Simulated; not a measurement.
# TiRh: a trial structure relaxed, part 3 of 4

The task: take a trial cell of TiRh to zero force and stress, then test the end with a random kick.

DFT PBE, scalar-relativistic, plane waves, PAW. The steps go on from the part before.

## 7. Kicked and relaxed without symmetry

Atoms are moved at random (σ = 0.05 Å a coordinate) and the cell is strained at random (σ = 1.5 % a component).

input.yaml reads:

```yaml
crystal:
  lattice:
    - [0.036299735, -0.000378795, 3.4263777988]
    - [5.810096585, -0.0968920551, 0.0628265262]
    - [-0.0968920551, 5.7956316207, -0.0006556074]
  atoms:
    - { symbol: Ti, position: [0.488673428, 0.2539397876, 0.2430719961] }
    - { symbol: Ti, position: [0.4951133128, 0.2496121005, 0.7649871303] }
    - { symbol: Ti, position: [0.5055360446, 0.7512472517, 0.2525653027] }
    - { symbol: Ti, position: [0.496609429, 0.7332833428, 0.7430730103] }
    - { symbol: Rh, position: [0.0032886168, 0.4982583061, -0.0062720464] }
    - { symbol: Rh, position: [0.0010115261, 0.5095840937, 0.5054871646] }
    - { symbol: Rh, position: [0.0124210211, 0.0076167145, 0.002732291] }
    - { symbol: Rh, position: [-0.0026533784, -0.0035415968, 0.4943551515] }
basis:
  ecutwfc: 420
kpoints:
  mp_grid: { grid: [6, 4, 4] }
hamiltonian:
  xc: pbe
scf:
  occupations: { method: gaussian, width: 0.2 }
  lower_state_search: "off"
output:
  forces: true
  stress: true
  eigenvalues: true
relax:
  adjacent_minimum: "off"
  f_tol: 0.025
  max_steps: 60
  cell: { stress_tol: 0.25 }
```

On the command line:

```
dft run input.yaml --threads 1 --pin off --max-ram 2560MiB --backend cpu --events-out ev --progress --plain --runs-dir out
```

The log of the run:

```text
Warning: RAYON_NUM_THREADS=1 ignored (pool sized by the plan → 1); use --threads N
Engine: dft, x86_64-unknown-linux-gnu
Pseudopotentials: kind: paw
Pseudopotential: Ti, paw, valence charge 12, recommended cutoff 420 eV (normal), Ti.paw
Pseudopotential: Rh, paw, valence charge 17, recommended cutoff 420 eV (normal), Rh.paw
Functional definition: PBE
  parameter kappa = 0.804
  parameter beta = 0.06672455060314922
  exchange = pbe_x(kappa = kappa, mu = beta*pi^2/3)
  correlation = pbe_c(beta = beta)
Crystal: 8 atoms, lattice volume = 115.332 Å³
Basis set: ecut = 420 eV, 2249 PW (Γ), exchange–correlation on 48×80×80 points (8 copies of the dense FFT grid, shifted against one another)
Bands: 70, of which v1, the nominal top of the filled ones, is band 58 counted from 1 (57 counted from 0)
Symmetry: 1 space group operations
Space group: P1 (ITA 1), of the structure as read, at distance tolerance 4.9e-5 Å
k-points: 52 of 96 (time reversal used)
Non-local potential: Ti, projectors of the file, l = 0: 3, l = 1: 2, l = 2: 3, l = 3: 1
Non-local potential: Rh, projectors of the file, l = 0: 3, l = 1: 2, l = 2: 2, l = 3: 1
PAW form: soft (Blöchl's): semilocal exchange-correlation on the pseudo side does not see the compensation charge
PAW one-centre angular grid: Ti, 590 points (default); XC on 64 Gauss nodes
PAW one-centre angular grid: Rh, 590 points (default); XC on 64 Gauss nodes
Initial density: superposition of atomic densities (neutral atoms: chi_scale 0, normalization atom), corrected by the library's trained network
Initial wavefunctions: pseudopotential atomic-orbital guess
Functional: x = pbe(κ = 0.804, μ = 0.2195149727645171), c = pbe(β = 0.06672455060314922)
SCF iter   1: F=—  HF=-35615.791672 eV  |F-HF|=—  |Δ(HF+E_count)|=         —  Δρ=5.10e-3  dr2=1.31e-2  ethr=1.77e-3  ⟨swp⟩=4.2  Hψ=10691  notcnv=0
preconditioner: auto → Kerker (q_TF=auto, 2.731 Å⁻¹)  [metal: Δε(μ)=0.003 eV  Ē_g=4.221 eV  σ=0.200 eV  W_gap=0.01  n_scr=38 (ndim 8)  ℏωp=24.9 eV  f_vac=0.000  D(μ)=12.07/eV (n_scr^D=162)]
SCF iter   2: F=—  HF=-35615.792039 eV  |F-HF|=—  |Δ(HF+E_count)|=   3.67e-4  Δρ=2.15e-3  dr2=2.76e-3  ethr=1.13e-5  ⟨swp⟩=2.0  Hψ=5063  notcnv=0
SCF iter   3: F=—  HF=-35615.791736 eV  |F-HF|=—  |Δ(HF+E_count)|=   3.03e-4  Δρ=4.37e-4  dr2=2.55e-4  ethr=2.38e-6  ⟨swp⟩=2.3  Hψ=5875  notcnv=0
SCF iter   4: F=—  HF=-35615.791725 eV  |F-HF|=—  |Δ(HF+E_count)|=   1.12e-5  Δρ=1.61e-4  dr2=3.74e-5  ethr=2.20e-7  ⟨swp⟩=1.5  Hψ=3638  notcnv=0
SCF iter   5: F=—  HF=-35615.791707 eV  |F-HF|=—  |Δ(HF+E_count)|=   1.83e-5  Δρ=4.37e-5  dr2=1.27e-6  ethr=3.22e-8  ⟨swp⟩=2.0  Hψ=4608  notcnv=0
SCF iter   6: F=—  HF=-35615.791707 eV  |F-HF|=—  |Δ(HF+E_count)|=   7.36e-8  Δρ=8.95e-6  dr2=1.17e-7  ethr=1.10e-9  ⟨swp⟩=2.0  Hψ=4837  notcnv=0
SCF iter   7: F=-35615.791707 eV  HF=-35615.791707 eV  |F-HF|=1.69e-9  |Δ(HF+E_count)|=   8.10e-9  Δρ=3.75e-6  dr2=6.35e-9  ethr=8.62e-11  ⟨swp⟩=6.5  Hψ=11057  notcnv=0
SCF 1 converged in 7 iterations: F = -35615.791707 eV  dr2 = 6.35e-9
relax step   1: F+E_penalty+E_count = -35615.79170683 eV  Δ(F+E_penalty+E_count) = +0.000e0 eV  max|allowed force component| = 1.136e0 eV/Å  Δτ_max = 0.0000 Å  P = +9.408 GPa  Ω = 115.332 Å³  (7 SCF iters, dr2 threshold 1.00e-7 eV, accepted)
Crystal: 8 atoms, lattice volume = 123.137 Å³
Basis set: ecut = 420 eV, 2403 PW (Γ), exchange–correlation on 48×80×80 points (8 copies of the dense FFT grid, shifted against one another)
Initial density: handed on by an earlier stage of this run
Initial wavefunctions: those handed on with the density
iter 1 solved again at ethr=2.06e-3 eV; its pass at ethr=3.10e-3 eV (dr2=2.39e0 eV) is discarded
SCF iter   1: F=—  HF=-35616.332969 eV  |F-HF|=—  |Δ(HF+E_count)|=         —  Δρ=3.18e-2  dr2=2.40e0  ethr=2.06e-3  ⟨swp⟩=1.0  Hψ=16950  notcnv=0
preconditioner: auto → Kerker (q_TF=auto, 2.701 Å⁻¹)  [metal: Δε(μ)=0.003 eV  Ē_g=4.055 eV  σ=0.200 eV  W_gap=0.01  n_scr=38 (ndim 8)  ℏωp=24.1 eV  f_vac=0.000  D(μ)=12.01/eV (n_scr^D=148)]
SCF iter   2: F=—  HF=-35616.149735 eV  |F-HF|=—  |Δ(HF+E_count)|=   1.83e-1  Δρ=1.29e-2  dr2=5.03e-1  ethr=2.06e-3  ⟨swp⟩=1.1  Hψ=3653  notcnv=0
SCF iter   3: F=—  HF=-35616.097502 eV  |F-HF|=—  |Δ(HF+E_count)|=   5.22e-2  Δρ=3.09e-3  dr2=3.13e-2  ethr=4.33e-4  ⟨swp⟩=1.9  Hψ=4000  notcnv=0
SCF iter   4: F=—  HF=-35616.092420 eV  |F-HF|=—  |Δ(HF+E_count)|=   5.08e-3  Δρ=7.05e-4  dr2=2.19e-3  ethr=2.70e-5  ⟨swp⟩=2.0  Hψ=5306  notcnv=0  defer=1
SCF iter   5: F=—  HF=-35616.092183 eV  |F-HF|=—  |Δ(HF+E_count)|=   2.37e-4  Δρ=2.62e-4  dr2=6.21e-5  ethr=1.88e-6  ⟨swp⟩=2.2  Hψ=4793  notcnv=0  defer=1
SCF iter   6: F=—  HF=-35616.092017 eV  |F-HF|=—  |Δ(HF+E_count)|=   1.66e-4  Δρ=6.84e-5  dr2=9.22e-6  ethr=5.36e-8  ⟨swp⟩=2.1  Hψ=5918  notcnv=0  defer=1
SCF iter   7: F=-35616.092016 eV  HF=-35616.092016 eV  |F-HF|=1.35e-7  |Δ(HF+E_count)|=   9.19e-7  Δρ=2.29e-5  dr2=3.89e-7  ethr=6.90e-10  ⟨swp⟩=6.3  Hψ=16960  notcnv=0
SCF 2 converged in 7 iterations: F = -35616.092016 eV  dr2 = 3.89e-7
relax step   2: F+E_penalty+E_count = -35616.09201615 eV  Δ(F+E_penalty+E_count) = -3.003e-1 eV  max|allowed force component| = 3.383e-1 eV/Å  Δτ_max = 0.0645 Å  P = -4.416 GPa  Ω = 123.137 Å³  energy of the carried Pulay correction = -3.439e-3 eV  (7 SCF iters, dr2 threshold 8.00e-7 eV, accepted)
Crystal: 8 atoms, lattice volume = 120.935 Å³
Basis set: ecut = 420 eV, 2359 PW (Γ), exchange–correlation on 48×80×80 points (8 copies of the dense FFT grid, shifted against one another)
iter 1 solved again at ethr=1.39e-4 eV; its pass at ethr=3.10e-3 eV (dr2=1.61e-1 eV) is discarded
SCF iter   1: F=—  HF=-35616.186923 eV  |F-HF|=—  |Δ(HF+E_count)|=         —  Δρ=8.58e-3  dr2=1.58e-1  ethr=1.39e-4  ⟨swp⟩=1.0  Hψ=16162  notcnv=0
preconditioner: auto → Kerker (q_TF=auto, 2.709 Å⁻¹)  [metal: Δε(μ)=0.006 eV  Ē_g=3.973 eV  σ=0.200 eV  W_gap=0.02  n_scr=38 (ndim 8)  ℏωp=24.3 eV  f_vac=0.000  D(μ)=12.44/eV (n_scr^D=164)]
SCF iter   2: F=—  HF=-35616.172377 eV  |F-HF|=—  |Δ(HF+E_count)|=   1.45e-2  Δρ=3.71e-3  dr2=3.52e-2  ethr=1.36e-4  ⟨swp⟩=1.0  Hψ=3640  notcnv=0
SCF iter   3: F=—  HF=-35616.167442 eV  |F-HF|=—  |Δ(HF+E_count)|=   4.93e-3  Δρ=8.38e-4  dr2=1.58e-3  ethr=3.03e-5  ⟨swp⟩=2.0  Hψ=4652  notcnv=0
SCF iter   4: F=—  HF=-35616.167212 eV  |F-HF|=—  |Δ(HF+E_count)|=   2.31e-4  Δρ=1.60e-4  dr2=7.90e-5  ethr=1.36e-6  ⟨swp⟩=2.0  Hψ=5029  notcnv=0
SCF iter   5: F=—  HF=-35616.167174 eV  |F-HF|=—  |Δ(HF+E_count)|=   3.72e-5  Δρ=9.53e-5  dr2=1.09e-5  ethr=6.81e-8  ⟨swp⟩=2.2  Hψ=5590  notcnv=0
SCF iter   6: F=-35616.167173 eV  HF=-35616.167173 eV  |F-HF|=3.51e-7  |Δ(HF+E_count)|=   1.27e-6  Δρ=3.42e-5  dr2=7.03e-7  ethr=6.90e-10  ⟨swp⟩=4.7  Hψ=16041  notcnv=0
SCF 3 converged in 6 iterations: F = -35616.167173 eV  dr2 = 7.03e-7
relax step   3: F+E_penalty+E_count = -35616.16717272 eV  Δ(F+E_penalty+E_count) = -7.516e-2 eV  max|allowed force component| = 1.692e-1 eV/Å  Δτ_max = 0.0326 Å  P = -1.363 GPa  Ω = 120.935 Å³  energy of the carried Pulay correction = -2.492e-3 eV  (6 SCF iters, dr2 threshold 8.00e-7 eV, accepted)
[... 11 lines left out ...]
relax step   4: F+E_penalty+E_count = -35616.19114620 eV  Δ(F+E_penalty+E_count) = -2.397e-2 eV  max|allowed force component| = 5.018e-3 eV/Å  Δτ_max = 0.0340 Å  P = +0.184 GPa  Ω = 119.968 Å³  energy of the carried Pulay correction = -2.070e-3 eV  (6 SCF iters, dr2 threshold 8.00e-7 eV, accepted)
[... 13 lines left out ...]
relax step   5: F+E_penalty+E_count = -35616.19624973 eV  Δ(F+E_penalty+E_count) = -5.104e-3 eV  max|allowed force component| = 1.181e-3 eV/Å  Δτ_max = 0.0009 Å  P = -0.050 GPa  Ω = 120.040 Å³  energy of the carried Pulay correction = -2.102e-3 eV  (6 SCF iters, dr2 threshold 8.00e-7 eV, accepted)
Basis set: ecut = 420 eV, 2327 PW (Γ), exchange–correlation on 48×90×90 points (8 copies of the dense FFT grid, shifted against one another)
Initial wavefunctions: pseudopotential atomic-orbital guess (no wavefunctions were taken with the density)
iter 1 solved again at ethr=1.30e-7 eV; its pass at ethr=3.10e-3 eV (dr2=1.51e-4 eV) is discarded
SCF iter   1: F=—  HF=-35616.197967 eV  |F-HF|=—  |Δ(HF+E_count)|=         —  Δρ=6.24e-4  dr2=1.21e-5  ethr=1.30e-7  ⟨swp⟩=3.0  Hψ=19831  notcnv=0
preconditioner: auto → Kerker (q_TF=auto, 2.713 Å⁻¹)  [metal: Δε(μ)=0.024 eV  Ē_g=4.029 eV  σ=0.200 eV  W_gap=0.07  n_scr=38 (ndim 8)  ℏωp=24.4 eV  f_vac=0.000  D(μ)=11.95/eV (n_scr^D=156)]
SCF iter   2: F=—  HF=-35616.198631 eV  |F-HF|=—  |Δ(HF+E_count)|=   6.65e-4  Δρ=3.17e-4  dr2=3.03e-6  ethr=1.04e-8  ⟨swp⟩=1.0  Hψ=3640  notcnv=0
SCF iter   3: F=—  HF=-35616.198891 eV  |F-HF|=—  |Δ(HF+E_count)|=   2.60e-4  Δρ=9.39e-6  dr2=1.33e-8  ethr=2.61e-9  ⟨swp⟩=1.0  Hψ=3640  notcnv=0
iter 4 did not close the SCF: its close was put off for the readings that it lacked (scf_convergence_deferred on its scf_iter line)
SCF iter   4: F=-35616.198892 eV  HF=-35616.198892 eV  |F-HF|=1.19e-9  |Δ(HF+E_count)|=   1.56e-7  Δρ=1.42e-6  dr2=1.92e-9  ethr=1.15e-11  ⟨swp⟩=2.0  Hψ=6688  notcnv=0
iter 5 did not close the SCF: its close was put off for the readings that it lacked (scf_convergence_deferred on its scf_iter line)
SCF iter   5: F=-35616.198892 eV  HF=-35616.198892 eV  |F-HF|=4.37e-11  |Δ(HF+E_count)|=  1.82e-10  Δρ=5.72e-7  dr2=1.65e-10  ethr=1.65e-12  ⟨swp⟩=2.0  Hψ=4809  notcnv=0
SCF iter   6: F=-35616.198892 eV  HF=-35616.198892 eV  |F-HF|=1.46e-11  |Δ(HF+E_count)|=  1.02e-10  Δρ=9.93e-8  dr2=8.60e-12  ethr=1.00e-12  ⟨swp⟩=2.0  Hψ=8795  notcnv=0
SCF 6 converged in 6 iterations: F = -35616.198892 eV  dr2 = 8.60e-12
relax step   6: F+E_penalty+E_count = -35616.19889154 eV  Δ(F+E_penalty+E_count) = -2.642e-3 eV  max|allowed force component| = 1.181e-3 eV/Å  Δτ_max = 0.0000 Å  P = -0.033 GPa  Ω = 120.040 Å³  stress off target by 6.76e-2 GPa  SCF on the basis re-selected at this cell (its energy is not comparable with the rows above)  (6 SCF iters)
basis re-selected at this cell: Δ(F+E_penalty+E_count) = -2.642e-3 eV, ΔP = +0.018 GPa vs the last step (what re-selecting the basis moved, of the pressure what is left beyond the Pulay correction that the steps carried, after the strain that the cell walked since its last selection, with what the two solves' SCF thresholds leave and, on support functions, any second-order correction that the steps lacked; it is no measure of the basis error at this ecutwfc). The dense FFT grid was sized anew with the basis: this SCF ran on 24×45×45 points, the steps before it on 24×40×40, so part of this shift can come from that change (see relax.cell in the input reference). This SCF's stress stands 6.76e-2 GPa from its target on what of the cell is left free (relax.cell.stress_tol is 2.50e-1 GPa) and its largest allowed force component is 1.18e-3 eV/Å (relax.f_tol is 2.50e-2 eV/Å): within both
SCF converged after 6 iterations
Free energy (F): -35616.198892 eV
Harris-Foulkes:  -35616.198892 eV  (|F-HF|=1.46e-11)
Internal energy: -35615.959826 eV  (E = F + TS)
E sigma→0 (E₀):  -35616.079359 eV
Entropy (-TS):   -0.239065 eV (-29.883 meV/atom)
Fermi energy:    18.430181 eV
--- Per-component energies (eV) ---
  E_band       = -1046.959936
  E_kinetic    = 3385.223741
  E_local      = -9926.104808  (includes V_loc(G=0)·N_el)
  E_nonlocal   = 1445.856919
  E_hartree    = 3710.209278
  E_xc         = -1281.200071
  E_vxc        = -1606.983116  (∫ρ·V_xc dr)
  E_paw        = -18536.166155  (= ΣΔE_a)
  E_vpaw       = -1765.374983  (= ΣTr[D̂ρ^β])
  E_aug_tail   = 0.004022  (compensation charges beyond the density's cutoff)
  E_ewald      = -14413.782753
  E_smearing   = -0.239065  (= −TS)
  E_closure    = -0.000000  (closes the sum)
  Σ components = -35616.198892   (vs F -35616.198892, Δ=0.00e0)
--- Forces (eV/Å), atoms counted from 1 ---
  atom   1  Ti    -0.00049026     0.00057527    -0.00049047
  atom   2  Ti     0.00002433    -0.00019045    -0.00097477
  atom   3  Ti     0.00009450    -0.00014231    -0.00003990
  atom   4  Ti    -0.00053829     0.00032309     0.00035323
  atom   5  Rh    -0.00073288    -0.00017399     0.00062864
  atom   6  Rh     0.00118063    -0.00026490     0.00054017
  atom   7  Rh     0.00031493    -0.00017571    -0.00084383
  atom   8  Rh     0.00014710     0.00004902     0.00082699
  max |Σ_I F_I| component: 5.57e-8 eV/Å
--- Stress (GPa, compression-positive) ---
       -0.025950       0.036752      -0.006132
        0.036752      -0.034974      -0.003250
       -0.006132      -0.003250      -0.036726
  P = ⅓ Tr σ = -0.0326 GPa (-0.326 kbar)
--- Band table (eV; the first three rows and the last of 52) ---
  k-point 0: bands = ["-60.4495", "-60.4404", "-60.4403", "-60.4314", "-39.0348", "-39.0096", "-39.0094", "-38.9793", "-28.4115", "-28.4111", "-28.4085", "-28.4079", "-28.3349", "-28.3198", "-28.3197", "-28.3076", "-28.2915", "-28.2907", "-28.2786", "-28.2783", "-15.4246", "-15.4242", "-15.3714", "-15.3708", "-15.2289", "-15.2188", "-15.2186", "-15.1870", "-15.1413", "-15.1403", "-15.1263", "-15.1255", "10.9946", "13.0801", "13.2367", "13.3628", "13.4814", "13.8603", "13.8636", "14.3252", "14.3275", "14.6436", "14.6458", "15.1567", "15.1601", "15.4003", "15.4015", "15.9674", "15.9677", "15.9721", "15.9764", "16.6007", "16.7116", "16.7138", "17.4873", "17.4897", "17.9412", "18.2619", "18.2628", "18.7709", "18.9891", "18.9944", "19.0101", "19.5135", "19.5222", "19.6045", "19.7377", "19.7517", "19.9634", "19.9658"]
  k-point 1: bands = ["-60.4482", "-60.4417", "-60.4390", "-60.4327", "-39.0312", "-39.0133", "-39.0050", "-38.9837", "-28.4110", "-28.4089", "-28.3937", "-28.3892", "-28.3327", "-28.3220", "-28.3180", "-28.3094", "-28.3090", "-28.2978", "-28.2890", "-28.2802", "-15.4168", "-15.3834", "-15.3792", "-15.3355", "-15.2275", "-15.2203", "-15.2140", "-15.1916", "-15.1834", "-15.1627", "-15.1381", "-15.1277", "11.3201", "13.2775", "13.3098", "13.4036", "13.5667", "13.5947", "14.0074", "14.3344", "14.4590", "14.5388", "14.6278", "14.7290", "14.8158", "15.2109", "15.4764", "15.8779", "16.0406", "16.0577", "16.0635", "16.3740", "16.5018", "16.5796", "17.0242", "17.8340", "18.0869", "18.5320", "18.7781", "18.7938", "18.8204", "18.8575", "19.0135", "19.2117", "19.5042", "19.6896", "19.8327", "20.0079", "20.1431", "20.1767"]
  k-point 2: bands = ["-60.4450", "-60.4449", "-60.4359", "-60.4359", "-39.0222", "-39.0222", "-38.9944", "-38.9944", "-28.4099", "-28.4099", "-28.3515", "-28.3514", "-28.3436", "-28.3436", "-28.3274", "-28.3274", "-28.3137", "-28.3136", "-28.2846", "-28.2846", "-15.3979", "-15.3979", "-15.2841", "-15.2841", "-15.2496", "-15.2496", "-15.2239", "-15.2239", "-15.2028", "-15.2028", "-15.1329", "-15.1329", "12.2061", "12.2061", "13.8118", "13.8119", "13.8369", "13.8369", "13.8664", "13.8664", "14.1406", "14.1406", "14.8082", "14.8082", "15.1465", "15.1465", "15.5929", "15.5930", "15.6687", "15.6687", "16.2731", "16.2731", "16.3003", "16.3003", "17.3946", "17.3946", "18.4779", "18.4780", "18.7783", "18.7783", "19.1446", "19.1446", "19.2896", "19.2897", "19.5720", "19.5720", "19.8023", "19.8023", "20.1068", "20.1068"]
  k-point 51: bands = ["-60.4384", "-60.4384", "-60.4384", "-60.4384", "-39.0007", "-39.0006", "-39.0006", "-39.0006", "-28.3592", "-28.3592", "-28.3591", "-28.3591", "-28.3478", "-28.3478", "-28.3472", "-28.3472", "-28.3441", "-28.3440", "-28.3435", "-28.3435", "-15.3035", "-15.3035", "-15.3034", "-15.3034", "-15.2639", "-15.2638", "-15.2636", "-15.2636", "-15.2551", "-15.2551", "-15.2549", "-15.2549", "14.1989", "14.1990", "14.1991", "14.1991", "14.9203", "14.9205", "14.9229", "14.9234", "14.9346", "14.9348", "14.9371", "14.9372", "15.1041", "15.1042", "15.1077", "15.1077", "15.1574", "15.1578", "15.1579", "15.1581", "16.9818", "16.9821", "16.9830", "16.9832", "17.5048", "17.5049", "17.5064", "17.5065", "19.0849", "19.0853", "19.0887", "19.0889", "19.4505", "19.4512", "19.4537", "19.4539", "20.1599", "20.1599"]
--- Relaxed structure (5 steps of the walk, 5 accepted, 1 SCFs on fresh bases) ---
  F+E_penalty+E_count = -35616.19889154 eV   max|allowed force component| = 1.181e-3 eV/Å   (the final SCF, on the basis selected at the relaxed cell)
  cell:  # Å, volume = 120.0399 Å³
    - [0.0009091715530923708, 0.00010748916521615598, 3.3340116802996143]
    - [5.998709581373173, -0.0024589146417718795, -0.000880278788376189]
    - [-0.0023989901901752654, 6.002064189994044, 0.00020713068727251085]
  atoms:
    - { symbol: Ti, position: [0.5000142231766479, 0.250008702058708, 0.2499857218926005] }
    - { symbol: Ti, position: [0.5000551956568267, 0.25000082149024927, 0.7500035419320507] }
    - { symbol: Ti, position: [0.5000028050868273, 0.7499978603305414, 0.2500067657515695] }
    - { symbol: Ti, position: [0.499966943653248, 0.7500114441477342, 0.7499923067210759] }
    - { symbol: Rh, position: [-4.933649817264618e-5, 0.5000229084723943, 3.556934670967911e-6] }
    - { symbol: Rh, position: [-5.4214668032091145e-5, 0.4999677817654432, 0.5000082790850977] }
    - { symbol: Rh, position: [0.0001432089854873237, 1.5997122798247205e-6, 3.333277704008322e-6] }
    - { symbol: Rh, position: [-7.88253928318949e-5, -1.1117877350038359e-5, 0.4999964945052318] }
```

It took 6.9 min on 1 thread of Intel Xeon at 2.50GHz (Skylake/Cascade Lake), shared host; peak memory 0.62 GiB.

Relaxation path:

```
step  energy from step 1 (eV/cell)  largest force component (eV/Å)  pressure (GPa)  volume (Å³)
   1                        0.0000                          1.1365            9.41       115.33
   2                       -0.3003                          0.3383           -4.42       123.14
   3                       -0.3755                          0.1692           -1.36       120.93
   4                       -0.3994                          0.0050            0.18       119.97
   5                       -0.4045                          0.0012           -0.05       120.04
   6                       -0.4072                          0.0012           -0.03       120.04
```

Step 1 is the start. Step 6 repeats the geometry before it on a plane-wave basis chosen anew for that cell, so its energy need not be comparable with the rows above.

|  | before | after | change |
| --- | --- | --- | --- |
| a (Å) | 3.427 | 3.334 | -2.7 % |
| b (Å) | 5.811 | 5.999 | +3.2 % |
| c (Å) | 5.796 | 6.002 | +3.5 % |
| α (°) | 91.91 | 90.05 | -2.0 % |
| β (°) | 90.02 | 90.00 | 0.0 % |
| γ (°) | 88.77 | 89.99 | +1.4 % |
| volume (Å³/atom) | 14.42 | 15.00 | +4.1 % |
| shortest distance (Å) | 2.522 | 2.697 | +6.9 % |
| space group (0.01 Å) | P1 | P4/mmm | changed |

Change from the reference: -3.0 meV/atom, +0.1 % in volume. At a tolerance of 0.1 Å, which suits this loose relaxation, its space group is P4/mmm. The end is relaxed again on a finer mesh, to see whether the gain is real. In a metal a coarse mesh leaves noise of tens of meV/atom between unlike cells.

## 8. The kicked end on a coarse mesh

The end of the kicked run is made exact in the group found at a tolerance of 0.05 Å and reduced to its primitive cell.

input.yaml reads:

```yaml
crystal:
  lattice:
    - [3.0001937057, 0.0, 0.0]
    - [0.0, 3.0001937057, 0.0]
    - [0.0, 0.0, 3.334011806]
  atoms:
    - { symbol: Ti, position: [0.0, 0.0, 0.5] }
    - { symbol: Rh, position: [0.5, 0.5, 0.0] }
basis:
  ecutwfc: 420
kpoints:
  mp_grid: { grid: [6, 6, 6] }
hamiltonian:
  xc: pbe
scf:
  occupations: { method: gaussian, width: 0.1 }
  lower_state_search: "off"
output:
  forces: true
  stress: true
  eigenvalues: true
```

On the command line:

```
dft run input.yaml --threads 1 --pin off --max-ram 2560MiB --backend cpu --events-out ev --progress --plain --runs-dir out
```

The log of the run, shortened:

```text
[...]
SCF converged after 6 iterations
Free energy (F): -8904.007292 eV
[...]
E sigma→0 (E₀):  -8903.998711 eV
Entropy (-TS):   -0.017163 eV (-8.581 meV/atom)
Fermi energy:    18.446915 eV
[...]
--- Forces (eV/Å), atoms counted from 1 ---
  atom   1  Ti     0.00000000     0.00000000     0.00000000
  atom   2  Rh    -0.00000000    -0.00000000    -0.00000000
[...]
--- Stress (GPa, compression-positive) ---
        0.142626      -0.000000       0.000000
       -0.000000       0.142626      -0.000000
        0.000000      -0.000000      -0.067041
  P = ⅓ Tr σ = 0.0727 GPa (0.727 kbar)
--- Band table (eV; the first three rows and the last of 40) ---
  k-point 0: bands = ["-60.4507", "-39.0434", "-28.3379", "-28.2911", "-28.2911", "-15.2389", "-15.1478", "-15.1478", "10.9945", "13.2345", "13.3646", "15.9701", "15.9701", "16.6008", "18.7679", "19.5998", "20.9062", "20.9967", "20.9967"]
[...]
```

Wall time 3 s (1 thread of Intel Xeon at 2.50GHz (Skylake/Cascade Lake), shared host); peak memory 0.33 GiB.

Read-out: pressure 0.1 GPa, largest force 0.00 eV/Å, gap on this mesh none (metal). The coarse relaxation is skipped.

(Continued in part 4 of 4.)
